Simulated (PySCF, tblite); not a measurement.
# C3H9BO: geometry, NMR shifts and spin-spin couplings

What NMR shifts and spin-spin couplings should C3H9BO (`BOC(C)C`) show?

Programs: tblite 0.8.0 and PySCF 2.14.0, with density-fitted response routines of our own. Each step states its level of theory. These are calculated values for one molecule in the gas phase, unless marked as measured. Atoms count from 0, in the outputs and in this text.

## (1) Starting geometry

14 atoms, charge 0, multiplicity 1; geometry from: force field or distance geometry start.

Bonds of the start (Å): B0–O1 1.48, O1–C2 1.41, C2–C3 1.52, C2–C4 1.54, B0–H5 1.17, B0–H6 1.19, C2–H7 1.12, C3–H8 1.12, C3–H9 1.10, C3–H10 1.12, C4–H11 1.11, C4–H12 1.11, C4–H13 1.10.

## (2) Optimising the geometry with GFN2-xTB, one coordinate held

Job settings and geometry (Å):

```
{"job": {"kind": "relax", "xc": "GFN2-xTB", "basis": "xTB"}, "charge": 0, "multiplicity": 1}
B     -0.269400    -0.399700     2.075800
O     -0.480400    -0.921700     0.703800
C      0.127500    -0.071000    -0.240200
C      1.562000    -0.511900    -0.468900
C      0.097400     1.382000     0.265200
H      0.663600    -0.720100     2.703000
H     -1.079300     0.333000     2.546700
H     -0.371800    -0.109200    -1.241700
H      2.138000    -0.477200     0.493600
H      2.058400     0.125000    -1.209700
H      1.572900    -1.567800    -0.833900
H     -0.952000     1.735000     0.365200
H      0.610800     2.050800    -0.455600
H      0.605900     1.459100     1.242800
```

Launch:

```console
> OMP_NUM_THREADS=1 python probes_run.py task.json out
```

The driver reads the jobs from task.json and runs them one after another.

Output:

```text
step      E/eV     max force
  0    -443.81826    2.284
  1    -443.97796    1.363
  2    -444.04558    0.892
  3    -444.07121    0.642
  4    -444.11830    0.452
  5    -444.13300    0.460
  6    -444.18044    0.501
  7    -444.19541    0.411
  8    -444.21747    0.381
  9    -444.24364    0.444
 10    -444.27878    0.575
 11    -444.31501    0.557
 12    -444.35076    0.587
 13    -444.38096    0.569
 14    -444.40850    0.409
 15    -444.43185    0.444
 16    -444.44462    0.304
 17    -444.45391    0.241
 18    -444.46477    0.272
 19    -444.47517    0.521
 20    -444.48475    0.395
 21    -444.49280    0.235
 22    -444.49973    0.186
 23    -444.50329    0.176
 24    -444.50840    0.137
 25    -444.51016    0.103
 26    -444.51123    0.112
 27    -444.51206    0.130
 28    -444.51316    0.106
 29    -444.51474    0.121
 30    -444.51671    0.091
 31    -444.51842    0.116
 32    -444.51967    0.109
 33    -444.52099    0.116
 34    -444.52243    0.138
 35    -444.52423    0.145
 36    -444.52600    0.162
 37    -444.52767    0.167
 38    -444.52908    0.184
 39    -444.53018    0.166
 40    -444.53082    0.166
 41    -444.53124    0.189
 42    -444.53160    0.186
 43    -444.53204    0.199
 44    -444.53252    0.211
 45    -444.53288    0.221
 46    -444.53334    0.230
 47    -444.53382    0.231
 48    -444.53438    0.225
 49    -444.53502    0.209
 50    -444.53572    0.191
 51    -444.53644    0.170
 52    -444.53720    0.147
 53    -444.53795    0.125
 54    -444.53854    0.105
 55    -444.53892    0.090
 56    -444.53912    0.086
 57    -444.53922    0.080
 58    -444.53930    0.081
 59    -444.53936    0.081
 60    -444.53942    0.078
 61    -444.53947    0.074
 62    -444.53953    0.070
 63    -444.53957    0.067
 64    -444.53959    0.066
 65    -444.53962    0.067
 66    -444.53965    0.068
 67    -444.53970    0.071
 68    -444.53977    0.074
 69    -444.53988    0.074
 70    -444.53999    0.070
 71    -444.54010    0.062
 72    -444.54022    0.055
 73    -444.54035    0.049
 74    -444.54048    0.043
 75    -444.54058    0.038
 76    -444.54067    0.036
 77    -444.54080    0.038
 78    -444.54099    0.044
 79    -444.54122    0.042
 80    -444.54143    0.035
 81    -444.54161    0.035
 82    -444.54183    0.036
 83    -444.54212    0.051
 84    -444.54243    0.042
 85    -444.54278    0.067
 86    -444.54322    0.060
 87    -444.54390    0.087
 88    -444.54495    0.162
 89    -444.54533    0.452
 90    -444.54791    0.736
 91    -444.56262    0.781
 92    -444.56940    1.110
 93    -444.45316    2.014
 94    -444.63184    1.108
 95    -444.66797    1.080
 96    -444.70303    1.083
 97    -444.76911    1.008
 98    -444.81862    0.821
 99    -444.84560    1.096
100    -444.88572    1.213
101    -444.92329    0.666
102    -444.96187    0.517
103    -444.98717    0.476
104    -445.00548    0.374
105    -445.01114    0.213
106    -445.01330    0.296
107    -445.01927    0.187
108    -445.02516    0.233
109    -445.03123    0.198
110    -445.03393    0.160
111    -445.03626    0.153
112    -445.03914    0.166
113    -445.04158    0.192
114    -445.04291    0.178
115    -445.04354    0.175
116    -445.04424    0.165
117    -445.04574    0.158
118    -445.04758    0.160
119    -445.04931    0.156
120    -445.05078    0.132
121    -445.05218    0.140
122    -445.05493    0.216
123    -445.05934    0.302
124    -445.06448    0.321
125    -445.06865    0.210
126    -445.07112    0.134
127    -445.07395    0.123
128    -445.07526    0.125
129    -445.07654    0.069
130    -445.07701    0.078
131    -445.07720    0.078
132    -445.07733    0.076
133    -445.07740    0.072
134    -445.07744    0.069
135    -445.07746    0.064
```

One coordinate is held by a constraint (a dihedral, as typed in the start), so the force along it need not vanish.

Relaxation path: (not every step is listed)

| step | energy from step 0 (eV) | largest force (eV/Å) |
| --- | --- | --- |
| 0 | 0.0000 | 2.2838 |
| 1 | -0.1597 | 1.3629 |
| 2 | -0.2273 | 0.8922 |
| 3 | -0.2529 | 0.6422 |
| 4 | -0.3000 | 0.4518 |
| 5 | -0.3147 | 0.4599 |
| 6 | -0.3622 | 0.5011 |
| 7 | -0.3771 | 0.4111 |
| 8 | -0.3992 | 0.3810 |
| 20 | -0.6665 | 0.3947 |
| 32 | -0.7014 | 0.1090 |
| 44 | -0.7143 | 0.2105 |
| 56 | -0.7209 | 0.0857 |
| 68 | -0.7215 | 0.0737 |
| 80 | -0.7232 | 0.0352 |
| 92 | -0.7511 | 1.1101 |
| 104 | -1.1872 | 0.3745 |
| 116 | -1.2260 | 0.1650 |
| 128 | -1.2570 | 0.1249 |
| 130 | -1.2587 | 0.0776 |
| 131 | -1.2589 | 0.0779 |
| 132 | -1.2591 | 0.0761 |
| 133 | -1.2591 | 0.0716 |
| 134 | -1.2592 | 0.0687 |
| 135 | -1.2592 | 0.0636 |

Distances of close pairs at the start and the end, largest changes first:

| bond | before (Å) | after (Å) | change (Å) |
| --- | --- | --- | --- |
| B0–O1 | 1.483 | 1.320 | -0.163 |
| C3–H8 | 1.122 | 1.088 | -0.034 |
| C3–H10 | 1.117 | 1.087 | -0.030 |
| C4–H11 | 1.112 | 1.088 | -0.024 |
| C4–H12 | 1.109 | 1.087 | -0.022 |
| C2–H7 | 1.120 | 1.100 | -0.020 |
| C4–H13 | 1.105 | 1.086 | -0.018 |
| C2–C4 | 1.539 | 1.526 | -0.013 |

The end geometry stands in the next job.

## (3) Nuclear shieldings: PBE0/pcSseg-1

Job settings and geometry (Å):

```
{"job": {"kind": "nmr", "xc": "PBE0", "basis": "pcSseg-1", "pop": false}, "charge": 0, "multiplicity": 1}
B     -0.343004    -0.594426     2.171114
O     -0.301995    -0.837544     0.874393
C      0.197907    -0.016103    -0.168069
C      1.648652    -0.410083    -0.448863
C      0.083533     1.481278     0.103951
H     -0.793462    -1.468546     2.813403
H      0.032792     0.398804     2.687304
H     -0.418617    -0.266773    -1.044112
H      2.263132    -0.191922     0.421952
H      2.030538     0.143244    -1.302347
H      1.713333    -1.474441    -0.659628
H     -0.928453     1.730342     0.415258
H      0.317957     2.031620    -0.803764
H      0.774645     1.785936     0.884800
```

Method: GIAO PBE0/pcSseg-1 NMR shielding, non-relativistic, gas phase.

Output:

```text
coarse grid: 11016 points
cycle   1  E = -219.4296148408  dE =  3.749e-01  |g| = 5.948e-01  |ddm| = 2.980e+00
cycle   2  E = -219.3473771067  dE =  8.224e-02  |g| = 9.001e-01  |ddm| = 1.148e+00
cycle   3  E = -219.4979701630  dE = -1.506e-01  |g| = 1.205e-01  |ddm| = 7.829e-01
cycle   4  E = -219.5008040877  dE = -2.834e-03  |g| = 2.823e-02  |ddm| = 9.034e-02
cycle   5  E = -219.5009817174  dE = -1.776e-04  |g| = 4.889e-03  |ddm| = 2.393e-02
cycle   6  E = -219.5009876700  dE = -5.953e-06  |g| = 9.567e-04  |ddm| = 5.367e-03
final grid: 104392 points
cycle   7  E = -219.5419094627  dE = -3.655e-05  |g| = 1.079e-02  |ddm| = 2.406e-02
cycle   8  E = -219.5418851345  dE =  2.433e-05  |g| = 1.603e-02  |ddm| = 1.615e-02
cycle   9  E = -219.5419323472  dE = -4.721e-05  |g| = 1.604e-03  |ddm| = 1.028e-02
cycle  10  E = -219.5419329093  dE = -5.621e-07  |g| = 2.385e-04  |ddm| = 1.513e-03
cycle  11  E = -219.5419329218  dE = -1.243e-08  |g| = 6.038e-05  |ddm| = 2.385e-04
cycle  12  E = -219.5419329226  dE = -8.543e-10  |g| = 2.147e-05  |ddm| = 6.179e-05
converged SCF energy = -219.5419329226

GIAO shielding tensors (ppm)
atom      isotropic    diamagn.    paramagn.     s11        s22        s33       span
  0 B       57.932     195.306    -137.374     18.911     42.227    112.657     93.746
  1 O       75.629     395.502    -319.873   -120.543      4.454    342.977    463.520
  2 C      113.011     241.880    -128.869     84.817     99.890    154.326     69.509
  3 C      157.592     248.604     -91.012    139.279    148.826    184.672     45.393
  4 C      162.064     250.894     -88.831    145.390    157.100    183.702     38.312
  5 H       26.621      30.392      -3.771     25.830     26.243     27.791      1.961
  6 H       26.314      31.500      -5.186     24.013     25.919     29.009      4.995
  7 H       27.016      30.953      -3.936     24.076     26.372     30.602      6.526
  8 H       30.753      30.456       0.296     27.826     29.406     35.026      7.200
  9 H       30.558      29.932       0.627     26.645     28.456     36.574      9.929
 10 H       29.840      29.556       0.285     26.180     27.550     35.791      9.611
 11 H       30.413      31.033      -0.620     26.714     27.764     36.760     10.045
 12 H       30.497      30.552      -0.055     26.785     28.561     36.145      9.360
 13 H       29.990      31.410      -1.419     27.047     28.381     34.543      7.496
```

It took 9.6 s on 1 thread of Arm Neoverse V2, shared host; peak memory 0.61 GiB.

The references, computed at this level on geometries of the same kind, shield at (ppm): ¹H TMS 31.72, ¹³C TMS 186.9, ¹⁷O H2O 336.1, ¹¹B BF3·OEt2 100.1. Their shielding less the atom's gives the shift. The references are single molecules in the gas phase, so shifts against H2O, NH3, PH3, H3PO4 or CFCl3 are not on the usual liquid scales and can be off by tens of ppm. Each atom is listed at this fixed geometry, with no averaging over motion; a spectrum would average atoms that exchange fast.

| atoms | environment | σ (ppm) | δ (ppm) |
| --- | --- | --- | --- |
| C2 | sp3 CH bonded to O | 113.0 | 73.9 |
| C3 | methyl carbon | 157.6 | 29.3 |
| C4 | methyl carbon | 162.1 | 24.9 |
| H6 | hydrogen on a boron bonded to O | 26.31 | 5.40 |
| H5 | hydrogen on a boron bonded to O | 26.62 | 5.10 |
| H7 | hydrogen on an sp3 CH bonded to O | 27.02 | 4.70 |
| H10 | hydrogen on a methyl carbon | 29.84 | 1.88 |
| H13 | hydrogen on a methyl carbon | 29.99 | 1.73 |
| H11 | hydrogen on a methyl carbon | 30.41 | 1.30 |
| H12 | hydrogen on a methyl carbon | 30.50 | 1.22 |
| H9 | hydrogen on a methyl carbon | 30.56 | 1.16 |
| H8 | hydrogen on a methyl carbon | 30.75 | 0.96 |
| B0 | boron bonded to O, 2 H | 57.9 | 42.1 |
| O1 | oxygen bonded to C, B | 75.6 | 260.4 |

## (4) Indirect couplings: B3LYP/pcJ-1

Settings changed since step 3:

```diff
@@ -1,2 +1,2 @@
-{"job": {"kind": "nmr", "xc": "PBE0", "basis": "pcSseg-1", "pop": false}, "charge": 0, "multiplicity": 1}
+{"job": {"kind": "j", "xc": "B3LYP", "basis": "pcJ-1"}, "charge": 0, "multiplicity": 1}
 B     -0.343004    -0.594426     2.171114
```

Method: B3LYP/pcJ-1 indirect spin-spin coupling, non-relativistic, gas phase.

Output:

```text
coarse grid: 11016 points
cycle   1  E = -219.7196796375  dE =  3.146e-01  |g| = 6.846e-01  |ddm| = 2.700e+00
cycle   2  E = -219.5701581172  dE =  1.495e-01  |g| = 1.130e+00  |ddm| = 1.399e+00
cycle   3  E = -219.8056014815  dE = -2.354e-01  |g| = 1.618e-01  |ddm| = 1.013e+00
cycle   4  E = -219.8105447188  dE = -4.943e-03  |g| = 4.427e-02  |ddm| = 1.222e-01
cycle   5  E = -219.8109623043  dE = -4.176e-04  |g| = 7.304e-03  |ddm| = 3.328e-02
cycle   6  E = -219.8109750748  dE = -1.277e-05  |g| = 1.646e-03  |ddm| = 7.712e-03
cycle   7  E = -219.8109757445  dE = -6.697e-07  |g| = 3.483e-04  |ddm| = 1.865e-03
final grid: 104392 points
cycle   8  E = -219.8615779138  dE = -1.265e-04  |g| = 6.102e-03  |ddm| = 1.945e-02
cycle   9  E = -219.8615733065  dE =  4.607e-06  |g| = 7.593e-03  |ddm| = 8.666e-03
cycle  10  E = -219.8615856144  dE = -1.231e-05  |g| = 1.152e-03  |ddm| = 5.117e-03
cycle  11  E = -219.8615857633  dE = -1.489e-07  |g| = 7.074e-04  |ddm| = 1.376e-03
cycle  12  E = -219.8615858549  dE = -9.155e-08  |g| = 8.256e-05  |ddm| = 5.120e-04
cycle  13  E = -219.8615858566  dE = -1.690e-09  |g| = 1.967e-05  |ddm| = 7.834e-05
cycle  14  E = -219.8615858566  dE = -7.844e-11  |g| = 6.041e-06  |ddm| = 1.839e-05
converged SCF energy = -219.8615858566

Indirect spin-spin couplings (Hz)
  i      j    bonds     total        FC       PSO       DSO        SD
  0 B    1 O    1     -7.555   -14.953     7.891    -0.096    -0.396
  0 B    2 C    2     -1.804    -1.547    -0.161    -0.133     0.036
  0 B    3 C    3      0.331     0.344     0.034    -0.075     0.028
  0 B    4 C    3      3.970     4.098    -0.096    -0.008    -0.025
  0 B    5 H    1    146.771   146.813    -1.260     0.766     0.451
  0 B    6 H    1    138.169   138.270    -1.374     0.822     0.450
  0 B    7 H    3      4.614     4.675     0.754    -0.832     0.016
  0 B   12 H    4      0.388     0.500     0.428    -0.517    -0.023
  1 O    2 C    1     20.034    20.839    -0.665    -0.141         -
  1 O    3 C    2     -2.465    -2.771     0.311    -0.006         -
  1 O    4 C    2      1.232     0.777     0.447     0.008         -
  1 O    5 H    2    -22.412   -23.590     1.084     0.094         -
  1 O    6 H    2      2.088     0.871     1.039     0.178         -
  1 O    7 H    2     -9.813    -9.598    -0.238     0.023         -
  1 O    8 H    3     -1.692    -1.602    -0.093     0.004         -
  1 O    9 H    3     -8.531    -8.632    -0.156     0.257         -
  1 O   10 H    3     -1.487    -1.387    -0.053    -0.047         -
  1 O   11 H    3     -1.261    -1.156    -0.102    -0.003         -
  1 O   12 H    3     -4.906    -5.116    -0.051     0.260         -
  1 O   13 H    3     -0.782    -0.922     0.070     0.071         -
  2 C    3 C    1     37.061    37.596    -0.761     0.226         -
  2 C    4 C    1     35.908    36.533    -0.853     0.228         -
  2 C    5 H    3     10.599    10.692     0.389    -0.482         -
  2 C    6 H    3      6.151     6.196     0.014    -0.058         -
  2 C    7 H    1    154.520   153.593    -0.203     1.130         -
  2 C    8 H    2     -6.021    -5.979     0.003    -0.045         -
  2 C    9 H    2      0.712     0.690     0.072    -0.051         -
  2 C   10 H    2     -5.198    -5.117    -0.010    -0.072         -
  2 C   11 H    2     -5.253    -5.193    -0.001    -0.059         -
  2 C   12 H    2      0.903     0.885     0.053    -0.035         -
  2 C   13 H    2     -5.770    -5.720     0.004    -0.054         -
  3 C    4 C    2      1.820     2.033    -0.213    -0.000         -
  3 C    5 H    4     -0.632    -0.609     0.236    -0.259         -
  3 C    6 H    4     -0.279    -0.246     0.072    -0.105         -
  3 C    7 H    2     -1.398    -1.317     0.064    -0.144         -
  3 C    8 H    1    134.295   132.522     1.067     0.706         -
  3 C    9 H    1    131.309   129.485     1.165     0.659         -
  3 C   10 H    1    134.686   132.968     1.051     0.667         -
  3 C   11 H    3      9.449     9.502     0.414    -0.467         -
  3 C   12 H    3      0.604     0.626     0.015    -0.037         -
  3 C   13 H    3      4.745     4.775    -0.070     0.040         -
  4 C    5 H    4     -0.227    -0.193     0.253    -0.287         -
  4 C    6 H    4      0.905     0.876    -0.153     0.182         -
  4 C    7 H    2     -0.523    -0.394     0.011    -0.140         -
  4 C    8 H    3      3.927     3.945    -0.017    -0.001         -
  4 C    9 H    3      1.059     1.066    -0.011     0.005         -
  4 C   10 H    3      9.828     9.870     0.428    -0.470         -
  4 C   11 H    1    132.539   130.727     1.123     0.689         -
  4 C   12 H    1    132.433   130.571     1.196     0.666         -
  4 C   13 H    1    134.958   133.195     1.054     0.710         -
  5 H    6 H    2     17.611    17.662     1.886    -1.937         -
  5 H    7 H    4     -1.078    -0.959     1.476    -1.595         -
  5 H    9 H    5      0.388     0.479     1.277    -1.368         -
  5 H   12 H    5     -0.238    -0.137     1.352    -1.453         -
  6 H    7 H    4     -0.622    -0.464     1.634    -1.792         -
  6 H    9 H    5     -0.185    -0.095     0.947    -1.037         -
  6 H   12 H    5      0.387     0.438     1.122    -1.174         -
  6 H   13 H    5      0.301     0.181    -1.810     1.930         -
  7 H    8 H    3     12.595    12.725     2.717    -2.847         -
  7 H    9 H    3      2.296     2.376     0.300    -0.380         -
  7 H   10 H    3      4.289     4.368     0.237    -0.316         -
  7 H   11 H    3      2.739     2.842     0.406    -0.509         -
  7 H   12 H    3      3.725     3.793     0.033    -0.101         -
  7 H   13 H    3     13.943    14.075     2.686    -2.817         -
  8 H    9 H    2    -13.354   -13.476     2.725    -2.604         -
  8 H   10 H    2    -13.033   -13.151     2.634    -2.515         -
  8 H   11 H    4     -0.344    -0.258     1.462    -1.549         -
  8 H   12 H    4     -0.332    -0.220     0.695    -0.807         -
  8 H   13 H    4     -0.284    -0.335    -1.398     1.448         -
  9 H   10 H    2    -13.710   -13.819     2.792    -2.684         -
  9 H   11 H    4      0.656     0.744     1.559    -1.647         -
  9 H   12 H    4      0.689     0.683    -1.102     1.107         -
  9 H   13 H    4     -0.334    -0.233     0.254    -0.356         -
 10 H   11 H    4      3.836     3.918     1.815    -1.897         -
 10 H   12 H    4      0.179     0.270     1.484    -1.575         -
 11 H   12 H    2    -14.232   -14.350     2.753    -2.635         -
 11 H   13 H    2    -12.716   -12.843     2.624    -2.496         -
 12 H   13 H    2    -13.913   -14.039     2.690    -2.564         -
```

Run time: 31 s. Hardware: 1 thread of Arm Neoverse V2, shared host; peak memory 0.89 GiB.

Couplings of 1 Hz or more, nine at most for each number of bonds (isotopes 11B, 13C, 1H, 17O):

| pair | bonds | J (Hz) | Fermi contact (Hz) | dihedral (°) |
| --- | --- | --- | --- | --- |
| C2–H7 | 1 | 154.5 | 153.6 | – |
| B0–H5 | 1 | 146.8 | 146.8 | – |
| B0–H6 | 1 | 138.2 | 138.3 | – |
| C4–H13 | 1 | 135.0 | 133.2 | – |
| C3–H10 | 1 | 134.7 | 133.0 | – |
| C3–H8 | 1 | 134.3 | 132.5 | – |
| C4–H11 | 1 | 132.5 | 130.7 | – |
| C4–H12 | 1 | 132.4 | 130.6 | – |
| C3–H9 | 1 | 131.3 | 129.5 | – |
| O1–H5 | 2 | -22.4 | -23.6 | – |
| H5–H6 | 2 | 17.6 | 17.7 | – |
| H11–H12 | 2 | -14.2 | -14.3 | – |
| H12–H13 | 2 | -13.9 | -14.0 | – |
| H9–H10 | 2 | -13.7 | -13.8 | – |
| H8–H9 | 2 | -13.4 | -13.5 | – |
| H8–H10 | 2 | -13.0 | -13.2 | – |
| H11–H13 | 2 | -12.7 | -12.8 | – |
| O1–H7 | 2 | -9.8 | -9.6 | – |
| H7–H13 | 3 | 13.9 | 14.1 | -173 |
| H7–H8 | 3 | 12.6 | 12.7 | -178 |
| C2–H5 | 3 | 10.6 | 10.7 | -179 |
| C4–H10 | 3 | 9.8 | 9.9 | -179 |
| C3–H11 | 3 | 9.4 | 9.5 | -173 |
| O1–H9 | 3 | -8.5 | -8.6 | 175 |
| C2–H6 | 3 | 6.2 | 6.2 | 1 |
| O1–H12 | 3 | -4.9 | -5.1 | -170 |
| C3–H13 | 3 | 4.7 | 4.8 | -53 |
| H10–H11 | 4 | 3.8 | 3.9 | – |
| H5–H7 | 4 | -1.1 | -1.0 | – |

The spin-dipole term was solved for some atoms only; pairs without it lack that part.

The response was solved for the nuclei of B, C, H alone, so couplings that need other nuclei can be missing.

Quadrupole couplings from the field gradients of the same density:

| atom | isotope | eQq/h (MHz) | η |
| --- | --- | --- | --- |
| O1 | 17O | -8.385 | 0.51 |
| B0 | 11B | 4.190 | 0.34 |

## (5) Outcome

| quantity | value |
| --- | --- |
| ¹³C shifts against TMS (PBE0/pcSseg-1) | 73.9, 29.3, 24.9 ppm |
| ¹H shifts against TMS (PBE0/pcSseg-1) | 5.40, 5.10, 4.70, 1.88, 1.73, 1.30, 1.22, 1.16, 0.96 ppm |
| ¹¹B shifts against BF3·OEt2 (PBE0/pcSseg-1) | 42.1 ppm |
| ¹⁷O shifts against H2O (PBE0/pcSseg-1) | 260.4 ppm |
| largest coupling of the table (B3LYP/pcJ-1) | ¹J(C,H) C2–H7, 154.5 Hz |

What this shows: Over 135 steps the energy fell by 1.259 eV; of the close pairs, B0–O1 changed most, 1.483 to 1.320 Å. Shifts at one fixed geometry are not the observed spectrum, which averages over the motion. The geometry holds a dihedral fixed, so it need not be a minimum. At PBE0/pcSseg-1: Shielding is most anisotropic at O1 (span 464 ppm, paramagnetic term -320 ppm). In the run at B3LYP/pcJ-1, the largest coupling of the table is C2–H7, 154.5 Hz, of which the Fermi-contact term gives 153.6 Hz.
